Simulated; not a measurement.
# Si3C: one candidate of a structure search

Aim: relax a trial structure of Si3C and see where it ends.

Computed with an electronic-structure code (DFT PBE, scalar-relativistic, plane waves, PAW, unless a step's input says otherwise).

**1. The system as given**

The structure is tetragonal, space group P4/mmm (No. 123). Conventional cell: a = 2.743 Å, b = 2.743 Å, c = 7.760 Å, α = 90.00°, β = 90.00°, γ = 90.00°. Si (site symmetry 4mm) has 8 Si at 2.74 Å and 4 C at 2.74 Å as nearest neighbours. Around Si (site symmetry 4/mmm) lie 12 Si at 2.74 Å. C (site symmetry 4/mmm) is surrounded by 8 Si at 2.74 Å and 4 C at 2.74 Å.

Coordinates:

```
Si C
1.0
     2.74344    0.00000    0.00000
     0.00000    2.74344    0.00000
     0.00000    0.00000    7.75961
Si C
3 1
Direct
  0.00000 0.00000 0.75000
  0.50000 0.50000 0.00000
  0.00000 0.00000 0.25000
  0.50000 0.50000 0.50000
```

The start is an ordering of an alloy on its end members' structure types: elements ordered on the sites of the Pt type, Si/C on Pt (P4/mmm, No. 123).

**2. The guess as it stands, on a coarse mesh**

input.yaml

```yaml
crystal:
  lattice:
    - [2.74343561, 0.0, 0.0]
    - [0.0, 2.74343561, 0.0]
    - [0.0, 0.0, 7.75960769]
  atoms:
    - { symbol: Si, position: [0.0, 0.0, 0.75] }
    - { symbol: Si, position: [0.5, 0.5, 0.0] }
    - { symbol: Si, position: [0.0, 0.0, 0.25] }
    - { symbol: C, position: [0.5, 0.5, 0.5] }
basis:
  ecutwfc: 420
kpoints:
  mp_grid: { grid: [6, 6, 2] }
hamiltonian:
  xc: pbe
scf:
  occupations: { method: gaussian, width: 0.1 }
  lower_state_search: "off"
output:
  forces: true
  stress: true
  eigenvalues: true
```

Command:

```
$ dft run input.yaml --threads 1 --pin off --max-ram 2560MiB --backend cpu --events-out ev --progress --plain --runs-dir out
```

The log of the run, cut to the lines that bear on the results:

```text
[...]
SCF converged after 6 iterations
Free energy (F): -2151.835435 eV
[...]
E sigma→0 (E₀):  -2151.830813 eV
Entropy (-TS):   -0.009245 eV (-2.311 meV/atom)
Fermi energy:    8.586940 eV
[...]
--- Forces (eV/Å), atoms counted from 1 ---
  atom   1  Si    -0.00000000     0.00000000    -1.03730142
  atom   2  Si    -0.00000000    -0.00000000     0.00000000
  atom   3  Si    -0.00000000     0.00000000     1.03730142
  atom   4  C      0.00000000    -0.00000000     0.00000000
[...]
--- Stress (GPa, compression-positive) ---
       -6.982360       0.000000       0.000000
        0.000000      -6.982360       0.000000
        0.000000       0.000000     -17.927889
  P = ⅓ Tr σ = -10.6309 GPa (-106.309 kbar)
--- Band table (eV; the first three rows and the last of 20) ---
  k-point 0: bands = ["-5.2683", "-3.0325", "-2.7507", "3.5578", "4.0227", "10.2422", "10.2422", "11.9728", "12.7405", "12.7405", "12.8146", "13.7584", "14.5314", "14.5314", "15.9291", "15.9748"]
[...]
```

Run time: 1.2 s. Hardware: 1 thread of Intel Xeon at 2.70GHz, shared host; peak memory 0.32 GiB.

Read-out: pressure -10.6 GPa, largest force 1.04 eV/Å, gap on this mesh none (metal). A cheap, loose relaxation comes first.

**3. Spin check on a coarse mesh**

Changes to input.yaml since step 2:

```diff
@@ -9,3 +9,3 @@
     - { symbol: Si, position: [0.0, 0.0, 0.25] }
-    - { symbol: C, position: [0.5, 0.5, 0.5] }
+    - { symbol: C, position: [0.5, 0.5, 0.5], spin: 1.0 }
 basis:
@@ -23 +23,4 @@
   eigenvalues: true
+  populations: true
+magnetization:
+  spin_polarized: true
```

Command:

```
$ dft run input.yaml --threads 1 --pin off --max-ram 2560MiB --backend cpu --events-out ev --progress --plain --runs-dir out
```

The log of the run, cut to the lines that bear on the results:

```text
[...]
SCF converged after 20 iterations
Magnetization: -0.0000 μB (8.0000 up, 8.0000 down)
Absolute magnetization: 0.0000 μB (∫|ρ↑−ρ↓|, with the PAW one-centre terms)
Spin contamination: 0.0000 ħ² per cell (⟨S²⟩ above its minimum at these occupations)
[...]
--- Band table (eV; the first three rows and the last of 40) ---
  k-point 0 ↑: bands = ["-5.2683", "-3.0326", "-2.7507", "3.5578", "4.0227", "10.2421", "10.2421", "11.9728", "12.7405", "12.7405", "12.8146", "13.7584", "14.5315"]
[...]
--- Löwdin populations: 4 sites ---
  site symbol       q [e]    m [muB]
     0     Si      3.7037    -0.0000
     1     Si      3.9017     0.0000
     2     Si      3.7037    -0.0000
     3      C      4.3859    -0.0000
  spilling = 0.019061 (of n_electrons = 16.000000)
```

Wall time 4.5 s (1 thread of Intel Xeon at 2.70GHz, shared host); peak memory 0.33 GiB.

Per atom:

```csv
atom,Löwdin electrons
Si1,3.70
Si2,3.90
Si3,3.70
C4,4.39
```

The Löwdin counts miss 0.30 of the 16 electrons, which the atomic orbitals do not span, so they are no charges.

The same cell is solved with trial moments on C. The largest site moment that stays is 0.00 μB and the cell's total 0.00 μB. The workflow keeps spin only above 0.25 μB on a site, so the next run goes without spin.

**4. Rough relaxation on the coarse mesh**

Changes to input.yaml since step 3:

```diff
@@ -9,3 +9,3 @@
     - { symbol: Si, position: [0.0, 0.0, 0.25] }
-    - { symbol: C, position: [0.5, 0.5, 0.5], spin: 1.0 }
+    - { symbol: C, position: [0.5, 0.5, 0.5] }
 basis:
@@ -23,4 +23,6 @@
   eigenvalues: true
-  populations: true
-magnetization:
-  spin_polarized: true
+relax:
+  adjacent_minimum: "off"
+  f_tol: 0.04
+  max_steps: 70
+  cell: { stress_tol: 0.4 }
```

Command:

```
$ dft run input.yaml --threads 1 --pin off --max-ram 2560MiB --backend cpu --events-out ev --progress --plain --runs-dir out
```

The log of the run:

```text
Warning: RAYON_NUM_THREADS=1 ignored (pool sized by the plan → 1); use --threads N
Engine: dft, x86_64-unknown-linux-gnu
Pseudopotentials: kind: paw
Pseudopotential: Si, paw, valence charge 4, recommended cutoff 420 eV (normal), Si.paw
Pseudopotential: C, paw, valence charge 4, recommended cutoff 420 eV (normal), C.paw
Functional definition: PBE
  parameter kappa = 0.804
  parameter beta = 0.06672455060314922
  exchange = pbe_x(kappa = kappa, mu = beta*pi^2/3)
  correlation = pbe_c(beta = beta)
Crystal: 4 atoms, lattice volume = 58.402 Å³
Basis set: ecut = 420 eV, 1165 PW (Γ), exchange–correlation on 40×40×108 points (8 copies of the dense FFT grid, shifted against one another)
Bands: 12, of which v1, the nominal top of the filled ones, is band 8 counted from 1 (7 counted from 0)
Symmetry: 16 space group operations
Space group: P4/mmm (ITA 123), of the structure as read, at distance tolerance 3.9e-5 Å
k-points: 20 of 72
Non-local potential: Si, projectors of the file, l = 0: 2, l = 1: 2, l = 2: 2
Non-local potential: C, projectors of the file, l = 0: 2, l = 1: 2, l = 2: 1
PAW form: soft (Blöchl's): semilocal exchange-correlation on the pseudo side does not see the compensation charge
PAW one-centre angular grid: Si, 110 points (default); XC on 64 Gauss nodes
PAW one-centre angular grid: C, 110 points (default); XC on 64 Gauss nodes
Initial density: superposition of atomic densities (neutral atoms: chi_scale 0, normalization atom), corrected by the library's trained network
Initial wavefunctions: pseudopotential atomic-orbital guess
Functional: x = pbe(κ = 0.804, μ = 0.2195149727645171), c = pbe(β = 0.06672455060314922)
SCF iter   1: F=—  HF=-2151.838766 eV  |F-HF|=—  |Δ(HF+E_count)|=         —  Δρ=2.81e-3  dr2=3.39e-2  ethr=1.77e-3  ⟨swp⟩=5.8  Hψ=3394  notcnv=0  defer=1
automatic band count: the SCF goes on with 16 bands, as 12 were too few: the levels above may hold too much charge
preconditioner: auto → none  [insulator: Δε(μ)=0.156 eV  Ē_g=9.301 eV  σ=0.100 eV  W_gap=0.61  n_scr=4 (ndim 8)  ℏωp=19.4 eV  f_vac=0.000  D(μ)=1.68/eV (n_scr^D=4)  ε∞_Penn≈5.4]
SCF iter   2: F=—  HF=-2151.835605 eV  |F-HF|=—  |Δ(HF+E_count)|=   3.16e-3  Δρ=1.04e-3  dr2=1.82e-3  ethr=2.12e-4  ⟨swp⟩=1.0  Hψ=480  notcnv=0  defer=2
SCF iter   3: F=—  HF=-2151.835402 eV  |F-HF|=—  |Δ(HF+E_count)|=   2.04e-4  Δρ=5.82e-4  dr2=5.02e-4  ethr=1.14e-5  ⟨swp⟩=2.0  Hψ=336  notcnv=0  defer=2
SCF iter   4: F=—  HF=-2151.835413 eV  |F-HF|=—  |Δ(HF+E_count)|=   1.10e-5  Δρ=2.02e-4  dr2=3.91e-5  ethr=3.14e-6  ⟨swp⟩=1.0  Hψ=274  notcnv=0  defer=2
SCF iter   5: F=—  HF=-2151.835435 eV  |F-HF|=—  |Δ(HF+E_count)|=   2.23e-5  Δρ=4.34e-5  dr2=9.46e-7  ethr=2.44e-7  ⟨swp⟩=1.1  Hψ=283  notcnv=0  defer=2
SCF iter   6: F=-2151.835435 eV  HF=-2151.835435 eV  |F-HF|=1.49e-8  |Δ(HF+E_count)|=   5.93e-7  Δρ=7.40e-6  dr2=4.12e-8  ethr=6.25e-10  ⟨swp⟩=8.2  Hψ=1674  notcnv=0
SCF 1 converged in 6 iterations: F = -2151.835435 eV  dr2 = 4.12e-8
relax step   1: F+E_penalty+E_count = -2151.83543539 eV  Δ(F+E_penalty+E_count) = +0.000e0 eV  max|allowed force component| = 1.037e0 eV/Å  Δτ_max = 0.0000 Å  P = -10.631 GPa  Ω = 58.402 Å³  (6 SCF iters, dr2 threshold 1.00e-7 eV, accepted)
Crystal: 4 atoms, lattice volume = 54.089 Å³
Basis set: ecut = 420 eV, 1077 PW (Γ), exchange–correlation on 40×40×108 points (8 copies of the dense FFT grid, shifted against one another)
Bands: 16, of which v1, the nominal top of the filled ones, is band 8 counted from 1 (7 counted from 0)
Initial density: handed on by an earlier stage of this run
Initial wavefunctions: those handed on with the density
iter 1 solved again at ethr=1.72e-3 eV; its pass at ethr=3.10e-3 eV (dr2=2.75e-1 eV) is discarded
SCF iter   1: F=—  HF=-2152.469917 eV  |F-HF|=—  |Δ(HF+E_count)|=         —  Δρ=1.24e-2  dr2=2.78e-1  ethr=1.72e-3  ⟨swp⟩=1.0  Hψ=2249  notcnv=0
preconditioner: auto → none  [metal: Δε(μ)=0.022 eV  Ē_g=9.815 eV  σ=0.100 eV  W_gap=0.12  n_scr=4 (ndim 8)  ℏωp=20.2 eV  f_vac=0.000  D(μ)=4.29/eV (n_scr^D=56)]
SCF iter   2: F=—  HF=-2152.449340 eV  |F-HF|=—  |Δ(HF+E_count)|=   2.06e-2  Δρ=4.22e-3  dr2=1.30e-2  ethr=1.72e-3  ⟨swp⟩=1.0  Hψ=320  notcnv=0
SCF iter   3: F=—  HF=-2152.447494 eV  |F-HF|=—  |Δ(HF+E_count)|=   1.85e-3  Δρ=2.35e-3  dr2=1.71e-2  ethr=8.16e-5  ⟨swp⟩=2.5  Hψ=460  notcnv=0
SCF iter   4: F=—  HF=-2152.446427 eV  |F-HF|=—  |Δ(HF+E_count)|=   1.07e-3  Δρ=4.18e-4  dr2=1.52e-4  ethr=8.16e-5  ⟨swp⟩=1.0  Hψ=336  notcnv=0
SCF iter   5: F=—  HF=-2152.446450 eV  |F-HF|=—  |Δ(HF+E_count)|=   2.32e-5  Δρ=8.19e-5  dr2=8.42e-6  ethr=9.52e-7  ⟨swp⟩=2.1  Hψ=438  notcnv=0
SCF iter   6: F=-2152.446451 eV  HF=-2152.446451 eV  |F-HF|=8.56e-8  |Δ(HF+E_count)|=   1.27e-6  Δρ=1.99e-5  dr2=1.26e-7  ethr=2.50e-9  ⟨swp⟩=4.2  Hψ=1458  notcnv=0
SCF 2 converged in 6 iterations: F = -2152.446451 eV  dr2 = 1.26e-7
relax step   2: F+E_penalty+E_count = -2152.44645113 eV  Δ(F+E_penalty+E_count) = -6.110e-1 eV  max|allowed force component| = 1.194e0 eV/Å  Δτ_max = 0.1156 Å  P = -8.455 GPa  Ω = 54.089 Å³  energy of the carried Pulay correction = +2.523e-3 eV  (6 SCF iters, dr2 threshold 4.00e-7 eV, accepted)
Crystal: 4 atoms, lattice volume = 50.638 Å³
Basis set: ecut = 420 eV, 1011 PW (Γ), exchange–correlation on 40×40×108 points (8 copies of the dense FFT grid, shifted against one another)
SCF iter   1: F=—  HF=-2153.174390 eV  |F-HF|=—  |Δ(HF+E_count)|=         —  Δρ=1.99e-2  dr2=7.90e-1  ethr=3.10e-3  ⟨swp⟩=6.2  Hψ=1775  notcnv=0  defer=1
preconditioner: auto → none  [metal: Δε(μ)=0.055 eV  Ē_g=10.387 eV  σ=0.100 eV  W_gap=0.29  n_scr=4 (ndim 8)  ℏωp=20.9 eV  f_vac=0.000  D(μ)=2.63/eV (n_scr^D=26)]
SCF iter   2: F=—  HF=-2153.102894 eV  |F-HF|=—  |Δ(HF+E_count)|=   7.15e-2  Δρ=6.48e-3  dr2=2.80e-2  ethr=3.10e-3  ⟨swp⟩=1.1  Hψ=482  notcnv=0  defer=9
SCF iter   3: F=—  HF=-2153.096466 eV  |F-HF|=—  |Δ(HF+E_count)|=   6.43e-3  Δρ=2.86e-3  dr2=1.23e-2  ethr=1.75e-4  ⟨swp⟩=2.6  Hψ=450  notcnv=0  defer=34
SCF iter   4: F=—  HF=-2153.095404 eV  |F-HF|=—  |Δ(HF+E_count)|=   1.06e-3  Δρ=5.25e-4  dr2=1.24e-4  ethr=7.70e-5  ⟨swp⟩=1.1  Hψ=272  notcnv=0  defer=34
SCF iter   5: F=—  HF=-2153.095464 eV  |F-HF|=—  |Δ(HF+E_count)|=   5.98e-5  Δρ=1.51e-4  dr2=2.79e-5  ethr=7.77e-7  ⟨swp⟩=2.4  Hψ=440  notcnv=0  defer=40
SCF iter   6: F=—  HF=-2153.095458 eV  |F-HF|=—  |Δ(HF+E_count)|=   5.94e-6  Δρ=5.81e-5  dr2=3.93e-6  ethr=1.74e-7  ⟨swp⟩=1.4  Hψ=321  notcnv=0  defer=40
SCF iter   7: F=-2153.095457 eV  HF=-2153.095457 eV  |F-HF|=2.53e-7  |Δ(HF+E_count)|=   7.87e-7  Δρ=1.64e-5  dr2=3.07e-7  ethr=2.50e-9  ⟨swp⟩=7.0  Hψ=1509  notcnv=0
SCF 3 converged in 7 iterations: F = -2153.095457 eV  dr2 = 3.07e-7
relax step   3: F+E_penalty+E_count = -2153.09545667 eV  Δ(F+E_penalty+E_count) = -6.490e-1 eV  max|allowed force component| = 1.632e0 eV/Å  Δτ_max = 0.1269 Å  P = -7.444 GPa  Ω = 50.638 Å³  energy of the carried Pulay correction = +4.686e-3 eV  (7 SCF iters, dr2 threshold 4.00e-7 eV, accepted)
[... from here on, the SCF cycles and remarks between the steps are left out ...]
relax step   4: F+E_penalty+E_count = -2153.65312878 eV  Δ(F+E_penalty+E_count) = -5.577e-1 eV  max|allowed force component| = 1.147e0 eV/Å  Δτ_max = 0.1733 Å  P = -0.373 GPa  Ω = 46.961 Å³  energy of the carried Pulay correction = +7.147e-3 eV  (7 SCF iters, dr2 threshold 4.00e-7 eV, accepted)
relax step   5: F+E_penalty+E_count = -2153.74939789 eV  Δ(F+E_penalty+E_count) = -9.627e-2 eV  max|allowed force component| = 8.809e-1 eV/Å  Δτ_max = 0.1932 Å  P = +6.746 GPa  Ω = 46.756 Å³  energy of the carried Pulay correction = +7.289e-3 eV  (6 SCF iters, dr2 threshold 4.00e-7 eV, accepted)
relax step   6: F+E_penalty+E_count = -2153.94729212 eV  Δ(F+E_penalty+E_count) = -1.979e-1 eV  max|allowed force component| = 2.765e-1 eV/Å  Δτ_max = 0.0133 Å  P = +0.715 GPa  Ω = 48.862 Å³  energy of the carried Pulay correction = +5.853e-3 eV  (7 SCF iters, dr2 threshold 4.00e-7 eV, accepted)
relax step   7: F+E_penalty+E_count = -2153.92243229 eV  Δ(F+E_penalty+E_count) = +2.486e-2 eV  max|allowed force component| = 2.604e-1 eV/Å  Δτ_max = 0.0709 Å  P = +0.359 GPa  Ω = 50.583 Å³  energy of the carried Pulay correction = +4.722e-3 eV  (6 SCF iters, dr2 threshold 4.00e-7 eV, rejected (line search))
relax step   8: F+E_penalty+E_count = -2153.96888645 eV  Δ(F+E_penalty+E_count) = -2.159e-2 eV  max|allowed force component| = 5.454e-2 eV/Å  Δτ_max = 0.0362 Å  P = -0.102 GPa  Ω = 49.870 Å³  energy of the carried Pulay correction = +5.186e-3 eV  (6 SCF iters, accepted)
relax step   9: F+E_penalty+E_count = -2153.97046971 eV  Δ(F+E_penalty+E_count) = -1.583e-3 eV  max|allowed force component| = 5.043e-2 eV/Å  Δτ_max = 0.0017 Å  P = -0.060 GPa  Ω = 49.859 Å³  energy of the carried Pulay correction = +5.193e-3 eV  (6 SCF iters, dr2 threshold 4.00e-7 eV, accepted)
relax step  10: F+E_penalty+E_count = -2153.97067610 eV  Δ(F+E_penalty+E_count) = -2.064e-4 eV  max|allowed force component| = 7.106e-3 eV/Å  Δτ_max = 0.0027 Å  P = -0.031 GPa  Ω = 49.801 Å³  energy of the carried Pulay correction = +5.231e-3 eV  (6 SCF iters, dr2 threshold 1.59e-7 eV, accepted)
Basis set: ecut = 420 eV, 987 PW (Γ), exchange–correlation on 36×36×96 points (8 copies of the dense FFT grid, shifted against one another)
Initial wavefunctions: pseudopotential atomic-orbital guess (no wavefunctions were taken with the density)
iter 1 solved again at ethr=9.45e-8 eV; its pass at ethr=3.10e-3 eV (dr2=1.51e-5 eV) is discarded
SCF iter   1: F=—  HF=-2153.968202 eV  |F-HF|=—  |Δ(HF+E_count)|=         —  Δρ=2.22e-4  dr2=3.91e-6  ethr=9.45e-8  ⟨swp⟩=2.9  Hψ=2633  notcnv=0
preconditioner: auto → none  [insulator: Δε(μ)=0.146 eV  Ē_g=11.075 eV  σ=0.100 eV  W_gap=0.69  n_scr=4 (ndim 8)  ℏωp=21.0 eV  f_vac=0.000  D(μ)=1.58/eV (n_scr^D=8)  ε∞_Penn≈4.6]
SCF iter   2: F=—  HF=-2153.968273 eV  |F-HF|=—  |Δ(HF+E_count)|=   7.12e-5  Δρ=1.10e-4  dr2=7.56e-7  ethr=2.44e-8  ⟨swp⟩=2.1  Hψ=466  notcnv=0
SCF iter   3: F=—  HF=-2153.968275 eV  |F-HF|=—  |Δ(HF+E_count)|=   2.18e-6  Δρ=9.72e-6  dr2=9.72e-9  ethr=4.72e-9  ⟨swp⟩=2.0  Hψ=451  notcnv=0
iter 4 did not close the SCF: its close was put off for the readings that it lacked (scf_convergence_deferred on its scf_iter line)
SCF iter   4: F=-2153.968275 eV  HF=-2153.968275 eV  |F-HF|=4.82e-11  |Δ(HF+E_count)|=   2.00e-8  Δρ=5.35e-7  dr2=1.22e-10  ethr=6.07e-11  ⟨swp⟩=2.1  Hψ=461  notcnv=0
iter 5 did not close the SCF: its close was put off for the readings that it lacked (scf_convergence_deferred on its scf_iter line)
SCF iter   5: F=-2153.968275 eV  HF=-2153.968275 eV  |F-HF|=1.64e-11  |Δ(HF+E_count)|=  9.09e-12  Δρ=1.35e-7  dr2=2.02e-11  ethr=1.00e-12  ⟨swp⟩=2.3  Hψ=445  notcnv=0
SCF iter   6: F=-2153.968275 eV  HF=-2153.968275 eV  |F-HF|=2.27e-12  |Δ(HF+E_count)|=  4.09e-12  Δρ=5.74e-8  dr2=1.80e-12  ethr=1.00e-12  ⟨swp⟩=2.0  Hψ=811  notcnv=0
SCF 11 converged in 6 iterations: F = -2153.968275 eV  dr2 = 1.80e-12
relax step  11: F+E_penalty+E_count = -2153.96827544 eV  Δ(F+E_penalty+E_count) = +2.401e-3 eV  max|allowed force component| = 7.603e-3 eV/Å  Δτ_max = 0.0000 Å  P = -0.120 GPa  Ω = 49.801 Å³  stress off target by 2.06e-1 GPa  SCF on the basis re-selected at this cell (its energy is not comparable with the rows above)  (6 SCF iters)
basis re-selected at this cell: Δ(F+E_penalty+E_count) = +2.401e-3 eV, ΔP = -0.089 GPa vs the last step (what re-selecting the basis moved, of the pressure what is left beyond the Pulay correction that the steps carried, after the strain that the cell walked since its last selection, with what the two solves' SCF thresholds leave and, on support functions, any second-order correction that the steps lacked; it is no measure of the basis error at this ecutwfc). The dense FFT grid was sized anew with the basis: this SCF ran on 18×18×48 points, the steps before it on 20×20×54, so part of this shift can come from that change (see relax.cell in the input reference). This SCF's stress stands 2.06e-1 GPa from its target on what of the cell is left free (relax.cell.stress_tol is 4.00e-1 GPa) and its largest allowed force component is 7.60e-3 eV/Å (relax.f_tol is 4.00e-2 eV/Å): within both
SCF converged after 6 iterations
Free energy (F): -2153.968275 eV
Harris-Foulkes:  -2153.968275 eV  (|F-HF|=2.27e-12)
Internal energy: -2153.960377 eV  (E = F + TS)
E sigma→0 (E₀):  -2153.964326 eV
Entropy (-TS):   -0.007899 eV (-1.975 meV/atom)
Fermi energy:    10.772202 eV
--- Per-component energies (eV) ---
  E_band       = 72.661386
  E_kinetic    = 209.765617
  E_local      = -182.104532  (includes V_loc(G=0)·N_el)
  E_nonlocal   = 102.897794
  E_hartree    = 78.034853
  E_xc         = -215.951851
  E_vxc        = -202.935023  (∫ρ·V_xc dr)
  E_paw        = -1634.591195  (= ΣΔE_a)
  E_vpaw       = -11.032190  (= ΣTr[D̂ρ^β])
  E_aug_tail   = 0.000026  (compensation charges beyond the density's cutoff)
  E_ewald      = -512.011089
  E_smearing   = -0.007899  (= −TS)
  E_closure    = -0.000000  (closes the sum)
  Σ components = -2153.968275   (vs F -2153.968275, Δ=0.00e0)
--- Forces (eV/Å), atoms counted from 1 ---
  atom   1  Si     0.00000000     0.00000000    -0.00760292
  atom   2  Si     0.00000000    -0.00000000     0.00000000
  atom   3  Si     0.00000000     0.00000000     0.00760292
  atom   4  C     -0.00000000    -0.00000000     0.00000000
  max |Σ_I F_I| component: 1.21e-27 eV/Å
--- Stress (GPa, compression-positive) ---
       -0.077044       0.000000       0.000000
        0.000000      -0.077044       0.000000
        0.000000       0.000000      -0.206144
  P = ⅓ Tr σ = -0.1201 GPa (-1.201 kbar)
--- Band table (eV; the first three rows and the last of 20) ---
  k-point 0: bands = ["-6.1850", "-1.0494", "-0.9523", "6.6187", "6.8987", "9.6392", "9.6392", "13.5474", "15.8820", "15.9087", "17.3592", "17.3592", "18.0027", "18.0027", "18.7653", "18.8181"]
  k-point 1: bands = ["-6.1484", "-2.1998", "1.5613", "2.8261", "9.6422", "9.6422", "11.3203", "12.8476", "13.9453", "16.1394", "16.7487", "16.7487", "17.4377", "19.8270", "19.9601", "19.9601"]
  k-point 2: bands = ["-5.6592", "-0.4922", "-0.3909", "6.3127", "7.0852", "7.5101", "10.0166", "12.5119", "12.7117", "14.8242", "16.9350", "17.7727", "17.8059", "18.4764", "19.3207", "19.8935"]
  k-point 19: bands = ["1.4848", "3.1597", "3.1597", "5.3038", "7.2502", "7.4677", "7.4677", "8.9211", "9.5919", "10.9540", "10.9540", "12.1859", "12.3913", "12.3913", "12.8055", "14.7082"]
--- Relaxed structure (10 steps of the walk, 9 accepted, 1 SCFs on fresh bases) ---
  F+E_penalty+E_count = -2153.96827544 eV   max|allowed force component| = 7.603e-3 eV/Å   (the final SCF, on the basis selected at the relaxed cell)
  cell:  # Å, volume = 49.8009 Å³
    - [2.6517100609610265, 6.6389608545930565e-34, 0.0]
    - [6.6389608545930565e-34, 2.6517100609610265, 0.0]
    - [0.0, 0.0, 7.0824827623836395]
  atoms:
    - { symbol: Si, position: [-1.87843564296554e-35, 4.824631692470799e-36, 0.6687044358357929] }
    - { symbol: Si, position: [0.5, 0.5, 0.0] }
    - { symbol: Si, position: [-2.70110818733001e-35, -5.424497089403224e-36, 0.33129556416420686] }
    - { symbol: C, position: [0.5, 0.5, 0.49999999999999994] }
```

It took 16 s on 1 thread of Intel Xeon at 2.70GHz, shared host; peak memory 0.34 GiB.

Relaxation path:

| step | E - E(step 1) (eV/cell) | largest force component (eV/Å) | pressure (GPa) | volume (Å³) |
| --- | --- | --- | --- | --- |
| 1 | 0.0000 | 1.0373 | -10.63 | 58.40 |
| 2 | -0.6110 | 1.1943 | -8.46 | 54.09 |
| 3 | -1.2600 | 1.6320 | -7.44 | 50.64 |
| 4 | -1.8177 | 1.1472 | -0.37 | 46.96 |
| 5 | -1.9140 | 0.8809 | 6.75 | 46.76 |
| 6 | -2.1119 | 0.2765 | 0.71 | 48.86 |
| 7 | -2.0870 | 0.2604 | 0.36 | 50.58 |
| 8 | -2.1335 | 0.0545 | -0.10 | 49.87 |
| 9 | -2.1350 | 0.0504 | -0.06 | 49.86 |
| 10 | -2.1352 | 0.0071 | -0.03 | 49.80 |
| 11 | -2.1328 | 0.0076 | -0.12 | 49.80 |

Step 1 is the start. Step 11 repeats the geometry before it on a plane-wave basis chosen anew for that cell, so its energy need not be comparable with the rows above. Step 7 was tried and not accepted.

|  | before | after | change |
| --- | --- | --- | --- |
| a (Å) | 2.743 | 2.652 | -3.3 % |
| b (Å) | 2.743 | 2.652 | -3.3 % |
| c (Å) | 7.760 | 7.082 | -8.7 % |
| volume (Å³/atom) | 14.60 | 12.45 | -14.7 % |
| shortest distance (Å) | 2.743 | 2.223 | -19.0 % |
| space group (0.01 Å) | P4/mmm | P4/mmm | same |

Forces and stress were held to the start's 16 operations: a distortion of lower symmetry was not tested.

(Part 1 of 4 ends here.)
